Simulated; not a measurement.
# SrGe2Rh2: one candidate structure, part 2 of 2

Where does SrGe2Rh2 go from the start given, YAl2Si2 type (P-3m1, No. 164)?

DFT PBE, scalar-relativistic, plane waves, PAW. Earlier steps stand in the parts before.

**4. Relaxing cell and atoms**

The input, input.yaml:

```yaml
crystal:
  lattice:
    - [4.1253746849, 0.0, 0.0]
    - [-2.0626873424, 3.5726792772, 0.0]
    - [0.0, 0.0, 7.3324611342]
  atoms:
    - { symbol: Sr, position: [0.0, 0.0, 0.0] }
    - { symbol: Ge, position: [0.3333333333, 0.6666666667, 0.7018085745] }
    - { symbol: Ge, position: [0.6666666667, 0.3333333333, 0.2981914255] }
    - { symbol: Rh, position: [0.3333333333, 0.6666666667, 0.366790517] }
    - { symbol: Rh, position: [0.6666666667, 0.3333333333, 0.633209483] }
basis:
  ecutwfc: 420
kpoints:
  mp_grid: { grid: [12, 12, 6] }
hamiltonian:
  xc: pbe
scf:
  occupations: { method: gaussian, width: 0.1 }
output:
  forces: true
  stress: true
  eigenvalues: true
  write_density: true
  write_potential: true
  elf: true
  volumetric_format: npy
relax:
  adjacent_minimum: "off"
  f_tol: 0.01
  max_steps: 80
  cell: { stress_tol: 0.05 }
```

Started as:

```console
$ dft run input.yaml --threads 1 --pin off --max-ram 2560MiB --backend cpu --events-out ev --progress --plain --runs-dir out
```

The log of the run, cut to the lines that bear on the results:

```text
Warning: RAYON_NUM_THREADS=1 ignored (pool sized by the plan → 1); use --threads N
[...]
Pseudopotentials: kind: paw
Pseudopotential: Sr, paw, valence charge 10, recommended cutoff 420 eV (normal), Sr.paw
Pseudopotential: Ge, paw, valence charge 14, recommended cutoff 420 eV (normal), Ge.paw
Pseudopotential: Rh, paw, valence charge 17, recommended cutoff 420 eV (normal), Rh.paw
Functional definition: PBE
[...]
Crystal: 5 atoms, lattice volume = 108.071 Å³
Basis set: ecut = 420 eV, 2065 PW (Γ), exchange–correlation on 60×60×100 points (8 copies of the dense FFT grid, shifted against one another)
Bands: 44, of which v1, the nominal top of the filled ones, is band 36 counted from 1 (35 counted from 0)
Symmetry: 12 space group operations
Space group: P-3m1 (ITA 164), of the structure as read, at distance tolerance 4.8e-5 Å
k-points: 100 of 864
[...]
       -0.000000       0.000000       0.008083
  P = ⅓ Tr σ = 0.0058 GPa (0.058 kbar)
--- Band table (eV; the first three rows and the last of 100) ---
[...]
--- Relaxed structure (3 steps of the walk, 3 accepted, 1 SCFs on fresh bases) ---
  F+E_penalty+E_count = -24942.67620016 eV   max|allowed force component| = 1.700e-3 eV/Å   (the final SCF, on the basis selected at the relaxed cell)
  cell:  # Å, volume = 107.9948 Å³
    - [4.120249763290265, -2.8831658252523335e-11, 4.1594198099927167e-20]
    - [-2.060124881620163, 3.5682409649606046, 4.1594198100950666e-20]
    - [7.392973106133902e-20, 1.2805005038815385e-19, 7.345565593782438]
  atoms:
    - { symbol: Sr, position: [-5.619532417535583e-35, -3.380428176138435e-35, -8.871800226218002e-21] }
    - { symbol: Ge, position: [0.33333333333333326, 0.6666666666666666, 0.7018566493704556] }
    - { symbol: Ge, position: [0.6666666666666664, 0.3333333333333333, 0.29814335062954445] }
    - { symbol: Rh, position: [0.33333333333333326, 0.6666666666666666, 0.3671663445168998] }
    - { symbol: Rh, position: [0.6666666666666664, 0.3333333333333333, 0.6328336554831002] }
```

Wall time 1.9 min (1 thread of Arm Neoverse V1, shared host); peak memory 0.61 GiB.

Step by step:

| step | energy from step 1 (eV/cell) | largest force component (eV/Å) | pressure (GPa) | volume (Å³) |
| --- | --- | --- | --- | --- |
| 1 | 0.0000 | 0.0027 | -0.08 | 108.07 |
| 2 | -0.0002 | 0.0105 | 0.01 | 108.02 |
| 3 | -0.0002 | 0.0017 | 0.01 | 107.99 |
| 4 | -0.0002 | 0.0017 | 0.01 | 107.99 |

Step 1 is the start. Step 4 repeats the geometry before it on a plane-wave basis chosen anew for that cell, so its energy need not be comparable with the rows above.

|  | before | after | change |
| --- | --- | --- | --- |
| a (Å) | 4.125 | 4.120 | -0.1 % |
| b (Å) | 4.125 | 4.120 | -0.1 % |
| c (Å) | 7.332 | 7.346 | +0.2 % |
| volume (Å³/atom) | 21.61 | 21.60 | -0.1 % |
| shortest distance (Å) | 2.434 | 2.432 | -0.1 % |
| space group (0.01 Å) | P-3m1 | P-3m1 | same |

The run keeps the 12 symmetry operations of the start, so it could not have lowered the symmetry.

Density in a lattice plane of the grid's cell (edges 4.12 and 7.35 Å, at 0.333 of the third edge), which holds Ge and Rh.

Ten even steps from '0' (0.04 e/Å³) to '9' (44.74 e/Å³):
```
00000000000000
00000000000000
00000000000000
00000000000000
00000000000000
00000000011000
00000000232100
00000000122100
00000000010000
00000000000000
00000000000000
00000000000000
00000000021000
00000000297100
00000000022000
00000000000000
00000000000000
00000000000000
00000000000000
00000000000000
```
Columns run along the first of these edges and rows up along the second, over one cell in 14 and 20 even steps from the bottom left corner. Atoms in the plane (fractional): Ge at (0.67, 0.30), Rh at (0.67, 0.63).

ELF in the same plane.

Values, 12 rows by 6 columns:
```
0.06 0.09 0.06 0.20 0.35 0.20
0.33 0.24 0.33 0.34 0.27 0.34
0.46 0.48 0.46 0.26 0.42 0.26
0.35 0.41 0.35 0.53 0.78 0.53
0.23 0.31 0.23 0.49 0.75 0.49
0.22 0.17 0.22 0.24 0.36 0.24
0.23 0.15 0.23 0.40 0.37 0.40
0.35 0.21 0.35 0.31 0.03 0.31
0.46 0.28 0.47 0.36 0.05 0.36
0.33 0.16 0.33 0.57 0.47 0.57
0.06 0.11 0.06 0.30 0.53 0.30
0.08 0.33 0.08 0.06 0.16 0.06
```
Columns run along the first of these edges and rows up along the second, over one cell in 6 and 12 even steps from the bottom left corner. Atoms in the plane (fractional): Ge at (0.67, 0.30), Rh at (0.67, 0.63).

Both are smooth fields of the valence electrons: close to the nuclei they are not physical.

Maxima of ELF outside the ion cores: 0.63 beside Ge, off the lines to its neighbours, 1.3 Å from Ge.

**5. Changing settings: preconditioner kerker_dos, n_extra_bands 4**

The input, input.yaml:

```yaml
crystal:
  lattice:
    - [4.1202497633, 0.0, 0.0]
    - [-2.0601248816, 3.568240965, 0.0]
    - [0.0, 0.0, 7.3455655938]
  atoms:
    - { symbol: Sr, position: [0.0, 0.0, 0.0] }
    - { symbol: Ge, position: [0.3333333333, 0.6666666667, 0.7018566494] }
    - { symbol: Ge, position: [0.6666666667, 0.3333333333, 0.2981433506] }
    - { symbol: Rh, position: [0.3333333333, 0.6666666667, 0.3671663445] }
    - { symbol: Rh, position: [0.6666666667, 0.3333333333, 0.6328336555] }
basis:
  ecutwfc: 420
kpoints:
  mp_grid: { grid: [12, 12, 6] }
hamiltonian:
  xc: pbe
scf:
  occupations: { method: gaussian, width: 0.1 }
  mixing: { preconditioner: kerker_dos }
  n_extra_bands: 4
output:
  forces: true
  eigenvalues: true
  stress: true
```

Started as:

```console
$ dft run input.yaml --threads 1 --pin off --max-ram 2560MiB --backend cpu --events-out ev --progress --plain --runs-dir out
```

The log of the run, cut to the lines that bear on the results:

```text
Warning: RAYON_NUM_THREADS=1 ignored (pool sized by the plan → 1); use --threads N
scf.n_extra_bands = 4 over 36 filled bands (N_el = 72.0): the run solves 40 bands
[...]
[... 5 set-up lines as earlier in the session ...]
[...]
Crystal: 5 atoms, lattice volume = 107.995 Å³
Basis set: ecut = 420 eV, 2089 PW (Γ), exchange–correlation on 60×60×100 points (8 copies of the dense FFT grid, shifted against one another)
Bands: 40, of which v1, the nominal top of the filled ones, is band 36 counted from 1 (35 counted from 0)
[... 2 set-up lines as earlier in the session ...]
[...]
SCF iter   8: F=-24942.676200 eV  HF=-24942.676200 eV  |F-HF|=4.17e-8  |Δ(HF+E_count)|=   7.24e-8  Δρ=5.39e-6  dr2=5.98e-8  ethr=1.39e-10  ⟨swp⟩=7.0  Hψ=17493  notcnv=0
[...]
SCF converged after 8 iterations
Free energy (F): -24942.676200 eV
[...]
E sigma→0 (E₀):  -24942.670791 eV
Entropy (-TS):   -0.010818 eV (-2.164 meV/atom)
Fermi energy:    11.542010 eV
[...]
--- Forces (eV/Å), atoms counted from 1 ---
  atom   1  Sr    -0.00000000    -0.00000000     0.00000000
  atom   2  Ge     0.00000000    -0.00000000     0.00162945
  atom   3  Ge    -0.00000000     0.00000000    -0.00162945
  atom   4  Rh     0.00000000     0.00000000     0.00033879
  atom   5  Rh    -0.00000000     0.00000000    -0.00033879
[...]
--- Stress (GPa, compression-positive) ---
        0.004817       0.000000       0.000000
        0.000000       0.004817       0.000000
        0.000000       0.000000       0.008172
  P = ⅓ Tr σ = 0.0059 GPa (0.059 kbar)
--- Band table (eV; the first three rows and the last of 100) ---
[...]
```

It took 23 s on 1 thread of Arm Neoverse V1, shared host; peak memory 0.52 GiB.

| run | ending | energy change | pressure (GPa) | gap (eV) | force (eV/Å) | cycles | time |
| --- | --- | --- | --- | --- | --- | --- | --- |
| step 4 | converged | 0 | 0.0 | 0.00 | 0.00 | - | 1.9 min |
| variant | converged | 0.0 meV/atom | 0.0 | 0.00 | 0.00 | 8 | 23 s |

With the changed mixing and band count the energy agrees within 0.5 meV/atom.

**6. Results**

This closing draws on all 2 parts. Changes of volume or cell count from the first structure of part 1.

Formation energies count from the elements, computed with the same settings in runs not shown here.

| quantity | value |
| --- | --- |
| cell | a = 4.120 Å, b = 4.120 Å, c = 7.346 Å, α = 90.00°, β = 90.00°, γ = 120.00° |
| space group | P-3m1 (No. 164) |
| volume | 21.60 Å³/atom |
| gap on the mesh | none (metal) |
| formation energy from the elements | -0.542 eV/atom |

In words: The space group stayed P-3m1, and from the first guess the volume went from 20.17 to 21.60 Å³/atom. With -0.54 eV/atom it lies under the elements, which doesn't yet make it stable against other compounds of them.
